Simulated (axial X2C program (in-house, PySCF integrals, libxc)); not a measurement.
**ThH⁺: bond curves with and without spin–orbit coupling**

What are the state, bond length, wavenumber and bond energy of ThH⁺, and what does spin–orbit coupling change?

Program: an in-house X2C program for linear molecules on PySCF integrals. Level of theory: all-electron X2C, Th dyall-v3z, H dyall-v3z. These are calculated values, not measurements.

## Step 1: Input

File task.json:

```json
{"zs": [90, 1], "q": 1, "bas": ["dyall-v3z", "dyall-v3z"], "levels": ["PBE0", "HF", "PBE", "PBEsol"], "cc": false, "r0": 2.07}
```

Keys: zs atomic numbers; q charge; bas basis sets; levels methods (HF also brings MP2); cc coupled cluster on or off; r0 starting distance in Å.

The run is started by

```bash
> python so2c.py task.json out
```

Spin-free means the one-electron spin-free X2C Hamiltonian; two-component (2c) means X2C with spin–orbit coupling and atomic mean-field two-electron Coulomb and Gaunt terms. Basis: Th dyall-v3z contracted to [15s17p12d8f5g], H dyall-v3z contracted to [6s2p1d]; Gaussian nuclei, density fitting. Masses: Th 232.038 u, H 1.008 u.

Notation: σ, π±, δ± give the projection m of an orbital's angular momentum (0, ±1, ±2), α and β its spin, Λ and M_S the sums; ω is the projection of a spinor's total angular momentum and Ω the sum. Logs are in hartree.

The results follow Hamiltonian by Hamiltonian and level by level.

## Step 2: Search for the lowest determinant

PBE0 moves the distance from 2.070 Å to 1.988 Å and compares determinants there.

Spin-free determinants:

| ΔE (eV) | state | open shells |
| --- | --- | --- |
| 0.00 | M_S = 1, Λ = 2 | beyond closed shells: σα, δ+α |
| 0.24 | M_S = 1, Λ = 1 | beyond closed shells: σα, π+α |
| 0.39 | M_S = 0, Λ = 0 | closed shell |
| 0.46 | M_S = 0, Λ = 1 | beyond closed shells: σα, π+β |
| 0.48 | M_S = 1, Λ = 0 | beyond closed shells: 2 × σα |
| 0.68 | M_S = 1, Λ = 0 | beyond closed shells: δ+α, δ-α |
| 0.68 | M_S = 1, Λ = 3 | beyond closed shells: σα, φ+α |

Two-component determinants:

```csv
ΔE (eV),state,open shells
0.00,Ω = 1,"excess of +ω over −ω: ω = -1/2, ω = 3/2"
0.42,Ω = 3,"excess of +ω over −ω: ω = 1/2, ω = 5/2"
0.46,Ω = 2,"excess of +ω over −ω: ω = 1/2, ω = 3/2"
0.52,Ω = 1,excess of +ω over −ω: 2 × ω = 1/2
0.53,Ω = 0,closed shell
0.65,Ω = 2,"excess of +ω over −ω: ω = -1/2, ω = 5/2"
0.89,Ω = 1,"excess of +ω over −ω: ω = -3/2, ω = 5/2"
```

## Step 3: PBE0, spin-free

State followed: M_S = 1, Λ = 2 (beyond closed shells: σα, δ+α). The scan is laid around 1.988 Å, a first estimate of the minimum, and this SCF restarts from the orbitals of the search.

Output at 1.988 Å:

```text
spin-free X2C-1e  PBE0
basis functions 244  fitting functions 1036  grid points 5068
iter        total energy     max residual
   1     -26456.349764386     1.43e-05
   2     -26456.349764399     1.74e-05
   3     -26456.349764405     7.32e-06
   4     -26456.349764412     5.36e-06
   5     -26456.349764416     2.22e-06
   6     -26456.349764417     1.32e-06
converged
one-electron -35956.64171167  Coulomb 9942.46058982  exact exchange -114.77080345  xc functional -351.35455390  nuclear repulsion 23.95671478
```

Along the bond, energies from the lowest point:

| R (Å) | E (eV) | μ (D) | HOMO (eV) | LUMO (eV) | iterations |
| --- | --- | --- | --- | --- | --- |
| 1.730 | 0.4629 | -1.69 | -9.93 | -7.81 | 14 |
| 1.809 | 0.2043 | -1.87 | -9.99 | -7.85 | 14 |
| 1.869 | 0.0861 | -2.00 | -10.03 | -7.88 | 14 |
| 1.928 | 0.0208 | -2.13 | -10.07 | -7.91 | 14 |
| 1.988 | 0.0000 | -2.25 | -10.11 | -7.94 | 6 |
| 2.058 | 0.0219 | -2.40 | -10.16 | -7.97 | 14 |
| 2.127 | 0.0842 | -2.53 | -10.20 | -8.00 | 14 |
| 2.217 | 0.2103 | -2.70 | -10.25 | -8.04 | 14 |
| 2.326 | 0.4164 | -2.88 | -10.32 | -8.09 | 14 |
| 2.485 | 0.7802 | -3.11 | -10.40 | -8.15 | 15 |
| 2.704 | 1.3374 | -3.35 | -10.50 | -8.23 | 15 |
| 2.982 | 2.0465 | -3.37 | -10.55 | -8.29 | 22 |

Dipoles are positive if H is the positive end and refer to the centre of mass.

Outer orbitals at the reference distance:

| symmetry | occupied | ε (eV) | atomic character |
| --- | --- | --- | --- |
| π+α | yes | -31.37 | 100% Th p |
| σα | yes | -31.15 | 93% Th p, 3% H p, 3% H s |
| π-α | yes | -31.05 | 100% Th p |
| σβ | yes | -30.80 | 93% Th p, 3% H p, 3% H s |
| π-β | yes | -30.31 | 100% Th p |
| π+β | yes | -30.31 | 100% Th p |
| σα | yes | -13.51 | 51% H s, 27% Th d, 10% Th s |
| σβ | yes | -13.46 | 52% H s, 25% Th d, 11% Th s |
| σα | yes | -10.34 | 62% Th s, 32% Th d, 4% H s |
| δ+α | yes | -10.11 | 87% Th d, 13% Th f |
| δ-α | no | -7.94 | 98% Th d, 2% Th f |
| π+α | no | -7.67 | 93% Th d, 3% Th f, 3% H p |
| π-α | no | -7.57 | 93% Th d, 4% Th f, 3% H p |
| σβ | no | -7.36 | 67% Th s, 13% Th d, 12% Th f |

PBE0 fields in the half plane through the axis: z from -2.4 to 4.2 Å across, distance from the axis 0.15 to 2.25 Å upwards; Th lies at z = 0 and H at z = 1.988 Å; the ELF is damped to zero where the density is low.

log10 density (e/bohr³). Ten even steps from ' ' (-5.61 ) to '@' (2.07 ):
```
..::::--------====--------::::::::......      
::::------============--------::::::::....    
::::----================------------::::....  
::------====++++++++++==========------::::....
::----====++++****++++++============----::....
::----==++++**********++++++++++====----::::..
----====++****######****++++++++++====----::..
----==++++**##%%@@%%##**********++++==----::..
```

ELF. Ten even steps from ' ' (0.00 ) to '@' (1.00 ):
```
      ::--++**######++--..                    
      ::--++**####**++::                      
      ..::--++****++--..      ::--::          
        ..::==++**++::      ==##%%%%++        
        ..--++******==..  --@@@@@@@@@@++      
      ..--++**==--++**::::##@@@@@@@@@@%%::    
    ..--****====**====++++@@@@@@@@@@@@@@==    
  ..--**##**--==**==--++##@@@@@@@@@@@@@@++    
```

Re = 1.990 Å, ωe = 1670 cm⁻¹, ωexe = 16.4 cm⁻¹, Be = 4.242 cm⁻¹, De = 3.15 eV, μ = -2.26 D.

## Step 4: HF, spin-free

The SCF at the reference distance of 1.988 Å:

```text
spin-free X2C-1e  HF
basis functions 244  fitting functions 1036  grid points 5068
iter        total energy     max residual
   1     -26449.307620854     7.19e-01
   2     -26449.341613306     8.82e-03
   3     -26449.343688216     8.71e-03
   4     -26449.344572451     6.29e-03
   5     -26449.345027537     5.73e-03
   6     -26449.345678390     4.02e-03
   7     -26449.346238696     1.54e-03
   8     -26449.346334356     3.36e-04
   9     -26449.346340841     8.30e-05
  10     -26449.346341167     4.01e-05
  11     -26449.346341249     3.06e-05
  12     -26449.346341294     2.08e-05
  13     -26449.346341315     8.06e-06
  14     -26449.346341318     2.59e-06
  15     -26449.346341318     7.36e-07
converged
one-electron -35952.01594152  Coulomb 9937.85048677  exact exchange -459.13760134  xc functional 0.00000000  nuclear repulsion 23.95671478
```

Re = 2.014 Å, ωe = 1687 cm⁻¹, ωexe = 14.8 cm⁻¹, Be = 4.141 cm⁻¹, De = 2.30 eV, μ = -3.24 D.

## Step 5: PBE, spin-free

The SCF at the reference distance of 1.988 Å:

```text
spin-free X2C-1e  PBE
basis functions 244  fitting functions 1036  grid points 5068
iter        total energy     max residual
   1     -26456.853061909     2.44e-01
   2     -26456.833746447     2.75e-02
   3     -26456.786619882     7.25e-02
   4     -26456.845884404     2.45e-02
   5     -26456.857274303     6.05e-03
   6     -26456.858359970     1.48e-03
   7     -26456.858418264     8.24e-04
   8     -26456.858442242     1.34e-04
   9     -26456.858442088     1.20e-04
  10     -26456.858442608     7.18e-06
  11     -26456.858442609     1.67e-06
converged
one-electron -35958.99412298  Coulomb 9944.83189299  exact exchange 0.00000000  xc functional -466.65292740  nuclear repulsion 23.95671478
```

Re = 2.003 Å, ωe = 1620 cm⁻¹, ωexe = 17.3 cm⁻¹, Be = 4.186 cm⁻¹, De = 3.25 eV, μ = -1.96 D.

## Step 6: PBEsol, spin-free

The SCF at the reference distance of 1.988 Å:

```text
spin-free X2C-1e  PBEsol
basis functions 244  fitting functions 1036  grid points 5068
iter        total energy     max residual
   1     -26449.543519786     9.79e-01
   2     -26449.520281626     3.38e-02
   3     -26449.465569949     7.94e-02
   4     -26449.535711543     2.83e-02
   5     -26449.551253380     5.07e-03
   6     -26449.552052066     1.51e-03
   7     -26449.551861265     2.90e-03
   8     -26449.552136848     2.99e-04
   9     -26449.552134377     4.17e-04
  10     -26449.552139860     8.27e-05
  11     -26449.552140103     6.81e-06
  12     -26449.552140105     1.50e-06
converged
one-electron -35958.44924729  Coulomb 9944.21759712  exact exchange 0.00000000  xc functional -459.27720471  nuclear repulsion 23.95671478
```

Re = 2.001 Å, ωe = 1625 cm⁻¹, ωexe = 17.3 cm⁻¹, Be = 4.197 cm⁻¹, De = 3.34 eV, μ = -1.92 D.

## Step 7: MP2, spin-free

Correlated methods: 12 electrons correlated (frozen shells, counted by type: Th 5 s, 4 p, 3 d, 1 f; H none), 312 virtual spinors in MP2.

MP2: Re = 1.980 Å, ωe = 1727 cm⁻¹, Be = 4.283 cm⁻¹, De = 2.89 eV.

## Step 8: A higher determinant, spin-free

State: M_S = 1, Λ = 1 (beyond closed shells: σα, π+α).

Output at the reference distance:

```text
spin-free X2C-1e  PBE0
basis functions 244  fitting functions 1036  grid points 5068
iter        total energy     max residual
   1     -26456.340991542     6.37e-06
   2     -26456.340991546     5.57e-06
   3     -26456.340991547     2.86e-06
converged
one-electron -35958.65148449  Coulomb 9944.50176773  exact exchange -114.77401460  xc functional -351.37397497  nuclear repulsion 23.95671478
```

| R (Å) | E above the lowest PBE0 point (eV) |
| --- | --- |
| 1.730 | 0.669 |
| 1.809 | 0.428 |
| 1.869 | 0.317 |
| 1.928 | 0.257 |
| 1.988 | 0.239 |
| 2.058 | 0.261 |
| 2.127 | 0.323 |
| 2.217 | 0.446 |
| 2.326 | 0.646 |

Re = 1.987 Å, ωe = 1636 cm⁻¹, ωexe = 15.9 cm⁻¹, Be = 4.254 cm⁻¹, μ = -1.94 D. Te = 0.24 eV.

State: M_S = 0, Λ = 0 (closed shell).

Output at the reference distance:

```text
spin-free X2C-1e  PBE0
basis functions 244  fitting functions 1036  grid points 5068
iter        total energy     max residual
   1     -26456.335371848     7.96e-06
   2     -26456.335371853     1.01e-05
   3     -26456.335371857     3.29e-06
   4     -26456.335371859     2.37e-06
converged
one-electron -35951.94329472  Coulomb 9937.66826044  exact exchange -114.74165887  xc functional -351.27539349  nuclear repulsion 23.95671478
```

| R (Å) | E above the lowest PBE0 point (eV) |
| --- | --- |
| 1.730 | 0.712 |
| 1.809 | 0.508 |
| 1.869 | 0.424 |
| 1.928 | 0.387 |
| 1.988 | 0.392 |
| 2.058 | 0.439 |
| 2.127 | 0.524 |
| 2.217 | 0.675 |
| 2.326 | 0.907 |

Re = 1.951 Å, ωe = 1698 cm⁻¹, ωexe = 16.4 cm⁻¹, Be = 4.414 cm⁻¹, μ = -2.04 D. Te = 0.38 eV.

## Step 9: The spin-free curves together

Energy (eV) of the followed determinant, spin-free, from each level's lowest point:

| R (Å) | PBE0 | HF | MP2 | PBE | PBEsol |
| --- | --- | --- | --- | --- | --- |
| 1.730 | 0.463 | 0.568 | 0.453 | 0.490 | 0.482 |
| 1.809 | 0.204 | 0.269 | 0.193 | 0.225 | 0.219 |
| 1.869 | 0.086 | 0.125 | 0.077 | 0.100 | 0.097 |
| 1.928 | 0.021 | 0.038 | 0.015 | 0.028 | 0.027 |
| 1.988 | 0.000 | 0.000 | 0.000 | 0.000 | 0.000 |
| 2.058 | 0.022 | 0.006 | 0.030 | 0.012 | 0.014 |
| 2.127 | 0.084 | 0.056 | 0.102 | 0.064 | 0.068 |
| 2.217 | 0.210 | 0.173 | 0.242 | 0.176 | 0.181 |
| 2.326 | 0.416 | 0.376 | 0.467 | 0.362 | 0.370 |
| 2.485 | 0.780 | 0.748 | 0.863 | 0.695 | 0.706 |
| 2.704 | 1.337 | n/a | n/a | 1.206 | 1.219 |
| 2.982 | 2.046 | 2.132 | 2.211 | 1.852 | 1.869 |

## Step 10: PBE0, 2c

State followed: Ω = 1 (excess of +ω over −ω: ω = -1/2, ω = 3/2). The scan is laid around 1.988 Å, a first estimate of the minimum, and this SCF restarts from the orbitals of the search.

The SCF at the reference distance of 1.988 Å:

```text
two-component X2C + atomic mean field  PBE0
basis functions 244  fitting functions 1036  grid points 5068
iter        total energy     max residual
   1     -26479.841202511     1.75e-05
   2     -26479.841202547     1.24e-05
   3     -26479.841202558     9.56e-06
   4     -26479.841202576     4.53e-06
   5     -26479.841202579     2.01e-06
   6     -26479.841202579     1.38e-06
converged
one-electron -35951.79740309  Coulomb 9942.73445867  exact exchange -114.82746012  xc functional -351.69414870  nuclear repulsion 23.95671478  atomic mean-field constant -28.21336412
```

Along the bond, energies from the lowest point:

| R (Å) | E (eV) | μ (D) | HOMO (eV) | LUMO (eV) | iterations |
| --- | --- | --- | --- | --- | --- |
| 1.730 | 0.4551 | -1.72 | -10.14 | -7.70 | 17 |
| 1.809 | 0.1991 | -1.90 | -10.19 | -7.71 | 14 |
| 1.869 | 0.0827 | -2.03 | -10.24 | -7.72 | 14 |
| 1.928 | 0.0192 | -2.16 | -10.28 | -7.73 | 14 |
| 1.988 | 0.0000 | -2.29 | -10.32 | -7.74 | 6 |
| 2.058 | 0.0236 | -2.43 | -10.35 | -7.76 | 14 |
| 2.127 | 0.0874 | -2.57 | -10.37 | -7.78 | 14 |
| 2.217 | 0.2151 | -2.73 | -10.40 | -7.81 | 14 |
| 2.326 | 0.4227 | -2.91 | -10.43 | -7.86 | 14 |
| 2.485 | 0.7878 | -3.14 | -10.48 | -7.92 | 15 |
| 2.704 | 1.3457 | -3.38 | -10.54 | -8.00 | 15 |
| 2.982 | 2.0547 | -3.42 | -10.56 | -8.06 | 24 |

Dipoles are positive if H is the positive end and refer to the centre of mass.

Outer spinors at the reference distance:

| ω | occupied | ε (eV) | atomic character | λ mixture |
| --- | --- | --- | --- | --- |
| -3/2 | yes | -28.72 | 100% Th p | 100% π |
| 1/2 | yes | -28.61 | 94% Th p, 3% H s, 2% H p | 69% σ, 31% π |
| -1/2 | yes | -28.51 | 95% Th p, 2% H s, 2% H p | 63% σ, 37% π |
| 3/2 | yes | -27.93 | 100% Th p | 100% π |
| -1/2 | yes | -13.47 | 51% H s, 27% Th d, 10% Th s | 100% σ |
| 1/2 | yes | -13.43 | 52% H s, 25% Th d, 11% Th s | 100% σ |
| -1/2 | yes | -10.33 | 61% Th s, 33% Th d, 4% H s | 99% σ, 1% π |
| 3/2 | yes | -10.32 | 87% Th d, 12% Th f | 96% δ, 4% π |
| 1/2 | no | -7.74 | 91% Th d, 4% Th f, 2% H p | 96% π, 4% σ |
| -5/2 | no | -7.71 | 98% Th d, 2% Th f | 100% δ |
| 5/2 | no | -7.51 | 100% Th f | 95% φ, 5% δ |
| -3/2 | no | -7.46 | 94% Th d, 3% Th f, 3% H p | 95% π, 5% δ |

PBE0 fields in the half plane through the axis: z from -2.4 to 4.2 Å across, distance from the axis 0.15 to 2.25 Å upwards; Th lies at z = 0 and H at z = 1.988 Å; the ELF is damped to zero where the density is low.

log10 density (e/bohr³). Ten even steps from '0' (-5.61 ) to '9' (2.07 ):
```
12233334433332222111000
22333444444333322221100
22334444444433333322110
23334455555444443332211
23344556655544444433211
23445566666555554433221
33445667776655555443321
33455678987666665543321
```

ELF. Ten even steps from ' ' (0.00 ) to '@' (1.00 ):
```
      ::--++**####**++--..                    
      ::--==****##**==::                      
      ..::--++****++--..      ::--::          
        ..::==++**++::      ==##%%%%++        
        ..--++******==..  --%%@@@@@@@@==      
      ..--++**==--++**::::##@@@@@@@@@@%%..    
    ..--****====**======++@@@@@@@@@@@@@@==    
  ..--++##**--==**==--++**@@@@@@@@@@@@@@++    
```

Re = 1.988 Å, ωe = 1673 cm⁻¹, ωexe = 16.5 cm⁻¹, Be = 4.253 cm⁻¹, De = 3.10 eV, μ = -2.29 D.

## Step 11: HF, 2c

The SCF at the reference distance of 1.988 Å:

```text
two-component X2C + atomic mean field  HF
basis functions 244  fitting functions 1036  grid points 5068
iter        total energy     max residual
   1     -26472.629434254     8.17e-01
   2     -26472.663650533     9.40e-03
   3     -26472.665644730     7.93e-03
   4     -26472.666476448     5.70e-03
   5     -26472.666894955     5.27e-03
   6     -26472.667484033     3.82e-03
   7     -26472.668056387     1.55e-03
   8     -26472.668169422     3.44e-04
   9     -26472.668178590     1.21e-04
  10     -26472.668179926     9.83e-05
  11     -26472.668180783     8.81e-05
  12     -26472.668181965     8.16e-05
  13     -26472.668183547     6.34e-05
  14     -26472.668184232     4.06e-05
  15     -26472.668184442     2.26e-05
  16     -26472.668184487     1.09e-05
  17     -26472.668184498     4.70e-06
  18     -26472.668184500     1.92e-06
  19     -26472.668184501     8.76e-07
converged
one-electron -35947.32164070  Coulomb 9938.27335691  exact exchange -459.36325138  xc functional 0.00000000  nuclear repulsion 23.95671478  atomic mean-field constant -28.21336412
```

Re = 2.012 Å, ωe = 1688 cm⁻¹, ωexe = 14.9 cm⁻¹, Be = 4.149 cm⁻¹, De = 2.01 eV, μ = -3.27 D.

## Step 12: PBE, 2c

The SCF at the reference distance of 1.988 Å:

```text
two-component X2C + atomic mean field  PBE
basis functions 244  fitting functions 1036  grid points 5068
iter        total energy     max residual
   1     -26480.403092597     2.76e-01
   2     -26480.380854210     2.56e-02
   3     -26480.331485405     7.55e-02
   4     -26480.394565781     2.51e-02
   5     -26480.406569278     7.64e-03
   6     -26480.408194602     2.37e-03
   7     -26480.408383062     6.99e-04
   8     -26480.408400814     2.96e-04
   9     -26480.408401879     2.46e-04
  10     -26480.408403970     1.96e-05
  11     -26480.408403983     3.63e-06
  12     -26480.408403983     1.75e-06
converged
one-electron -35953.97911880  Coulomb 9944.93420696  exact exchange 0.00000000  xc functional -467.10684280  nuclear repulsion 23.95671478  atomic mean-field constant -28.21336412
```

Re = 2.000 Å, ωe = 1625 cm⁻¹, ωexe = 17.4 cm⁻¹, Be = 4.2 cm⁻¹, De = 3.47 eV, μ = -1.99 D.

## Step 13: PBEsol, 2c

Output at 1.988 Å:

```text
two-component X2C + atomic mean field  PBEsol
basis functions 244  fitting functions 1036  grid points 5068
iter        total energy     max residual
   1     -26473.091739435     9.72e-01
   2     -26473.065589496     3.09e-02
   3     -26473.009292109     8.20e-02
   4     -26473.082847240     2.82e-02
   5     -26473.098704142     7.02e-03
   6     -26473.099892420     2.93e-03
   7     -26473.099616588     4.08e-03
   8     -26473.100203615     7.77e-04
   9     -26473.100215682     5.02e-04
  10     -26473.100223052     1.47e-04
  11     -26473.100223882     2.27e-05
  12     -26473.100223898     3.33e-06
  13     -26473.100223899     9.39e-07
converged
one-electron -35953.43585036  Coulomb 9944.32132170  exact exchange 0.00000000  xc functional -459.72904590  nuclear repulsion 23.95671478  atomic mean-field constant -28.21336412
```

Re = 1.997 Å, ωe = 1629 cm⁻¹, ωexe = 17.5 cm⁻¹, Be = 4.212 cm⁻¹, De = 3.52 eV, μ = -1.95 D.

## Step 14: Correlated methods, 2c

Correlated methods: 12 electrons correlated (frozen shells, counted by type: Th 5 s, 4 p, 3 d, 1 f; H none), 314 virtual spinors in MP2.

MP2: Re = 1.979 Å, ωe = 1724 cm⁻¹, Be = 4.289 cm⁻¹, De = 2.61 eV.

## Step 15: A higher determinant, 2c

State: Ω = 3 (excess of +ω over −ω: ω = 1/2, ω = 5/2).

Output at the reference distance:

```text
two-component X2C + atomic mean field  PBE0
basis functions 244  fitting functions 1036  grid points 5068
iter        total energy     max residual
   1     -26479.825881149     4.95e-06
   2     -26479.825881154     7.03e-06
   3     -26479.825881156     3.84e-06
converged
one-electron -35952.34600240  Coulomb 9943.30874223  exact exchange -114.82974283  xc functional -351.70222881  nuclear repulsion 23.95671478  atomic mean-field constant -28.21336412
```

| R (Å) | E above the lowest PBE0 point (eV) |
| --- | --- |
| 1.730 | 0.880 |
| 1.809 | 0.621 |
| 1.869 | 0.503 |
| 1.928 | 0.438 |
| 1.988 | 0.417 |
| 2.058 | 0.438 |
| 2.127 | 0.500 |
| 2.217 | 0.625 |
| 2.326 | 0.829 |

Re = 1.991 Å, ωe = 1665 cm⁻¹, ωexe = 16.5 cm⁻¹, Be = 4.24 cm⁻¹, μ = -2.20 D. Te = 0.42 eV.

State: Ω = 2 (excess of +ω over −ω: ω = 1/2, ω = 3/2).

Output at the reference distance:

```text
two-component X2C + atomic mean field  PBE0
basis functions 244  fitting functions 1036  grid points 5068
iter        total energy     max residual
   1     -26479.824373238     8.86e-06
   2     -26479.824373246     7.29e-06
   3     -26479.824373249     7.61e-06
   4     -26479.824373256     6.89e-06
   5     -26479.824373264     5.47e-06
   6     -26479.824373269     4.62e-06
   7     -26479.824373274     3.98e-06
   8     -26479.824373279     3.42e-06
   9     -26479.824373291     2.41e-06
  10     -26479.824373300     7.55e-07
  11     -26479.824373301     2.92e-07
converged
one-electron -35954.69575440  Coulomb 9945.67843001  exact exchange -114.83169322  xc functional -351.71870635  nuclear repulsion 23.95671478  atomic mean-field constant -28.21336412
```

| R (Å) | E above the lowest PBE0 point (eV) |
| --- | --- |
| 1.730 | 0.904 |
| 1.809 | 0.657 |
| 1.869 | 0.543 |
| 1.928 | 0.479 |
| 1.988 | 0.458 |
| 2.058 | 0.477 |
| 2.127 | 0.535 |
| 2.217 | 0.653 |
| 2.326 | 0.849 |

Re = 1.992 Å, ωe = 1624 cm⁻¹, ωexe = 16.9 cm⁻¹, Be = 4.233 cm⁻¹, μ = -2.09 D. Te = 0.46 eV.

## Step 16: The 2c curves together

Energy (eV) of the followed determinant, 2c, from each level's lowest point:

| R (Å) | PBE0 | HF | MP2 | PBE | PBEsol |
| --- | --- | --- | --- | --- | --- |
| 1.730 | 0.455 | 0.562 | 0.447 | 0.479 | 0.471 |
| 1.809 | 0.199 | 0.265 | 0.189 | 0.218 | 0.212 |
| 1.869 | 0.083 | 0.122 | 0.075 | 0.096 | 0.092 |
| 1.928 | 0.019 | 0.037 | 0.014 | 0.026 | 0.024 |
| 1.988 | 0.000 | 0.000 | 0.000 | 0.000 | 0.000 |
| 2.058 | 0.024 | 0.007 | 0.031 | 0.015 | 0.016 |
| 2.127 | 0.087 | 0.059 | 0.103 | 0.068 | 0.072 |
| 2.217 | 0.215 | 0.177 | 0.243 | 0.182 | 0.188 |
| 2.326 | 0.423 | 0.380 | 0.467 | 0.371 | 0.379 |
| 2.485 | 0.788 | 0.753 | 0.859 | 0.707 | 0.717 |
| 2.704 | 1.346 | n/a | n/a | 1.218 | 1.232 |
| 2.982 | 2.055 | 2.124 | 2.192 | 1.865 | 1.881 |

Time for the job: 7 min (1 thread, shared host).

## Step 17: Results

Lowest determinant that the search found at its distance, spin-free: M_S = 1, Λ = 2 (beyond closed shells: σα, δ+α).

Lowest determinant that the search found at its distance, 2c: Ω = 1 (excess of +ω over −ω: ω = -1/2, ω = 3/2).

| Hamiltonian | level | Re (Å) | ωe (cm⁻¹) | De (eV) | μ (D) |
| --- | --- | --- | --- | --- | --- |
| spin-free | PBE0 | 1.990 | 1670 | 3.15 | -2.26 |
| spin-free | HF | 2.014 | 1687 | 2.30 | -3.24 |
| spin-free | MP2 | 1.980 | 1727 | 2.89 | n/a |
| spin-free | PBE | 2.003 | 1620 | 3.25 | -1.96 |
| spin-free | PBEsol | 2.001 | 1625 | 3.34 | -1.92 |
| 2c | PBE0 | 1.988 | 1673 | 3.10 | -2.29 |
| 2c | HF | 2.012 | 1688 | 2.01 | -3.27 |
| 2c | MP2 | 1.979 | 1724 | 2.61 | n/a |
| 2c | PBE | 2.000 | 1625 | 3.47 | -1.99 |
| 2c | PBEsol | 1.997 | 1629 | 3.52 | -1.95 |

Dipoles are positive if H is the positive end and refer to the centre of mass.

Time per point (s) on 1 thread, shared host (2c runs); the times are rough: PBE0 2.4, HF 3.6, MP2 4.1, PBE 0.86, PBEsol 0.89.

What this shows: At MP2, going from spin-free to two-component changes Re by -1 mÅ, ωe by -0.2 %, which is small (part of it comes from the scalar share of the two-electron terms). It costs about 1.8 times the time. De moves by -0.29 eV; both De rest on single-determinant atoms, which can miss part of an open shell's spin–orbit lowering.

De refers to Th+ + H, each in the lowest determinant found, which need not be this curve's own limit. The state is a single determinant with fixed occupations, the lowest that a limited PBE0 search found. Dissociation energies refer to the lowest single-determinant-based atoms at the same level and basis. Density functionals use the spin component along the axis (collinear). With several unpaired electrons one determinant need not be a pure state. Some points did not converge and are left out.

Time and hardware: 15 timed runs behind this (inputs of 2 atoms) needed 5.1 to 96 s of wall time each (median 18 s), on one thread (processor not recorded).
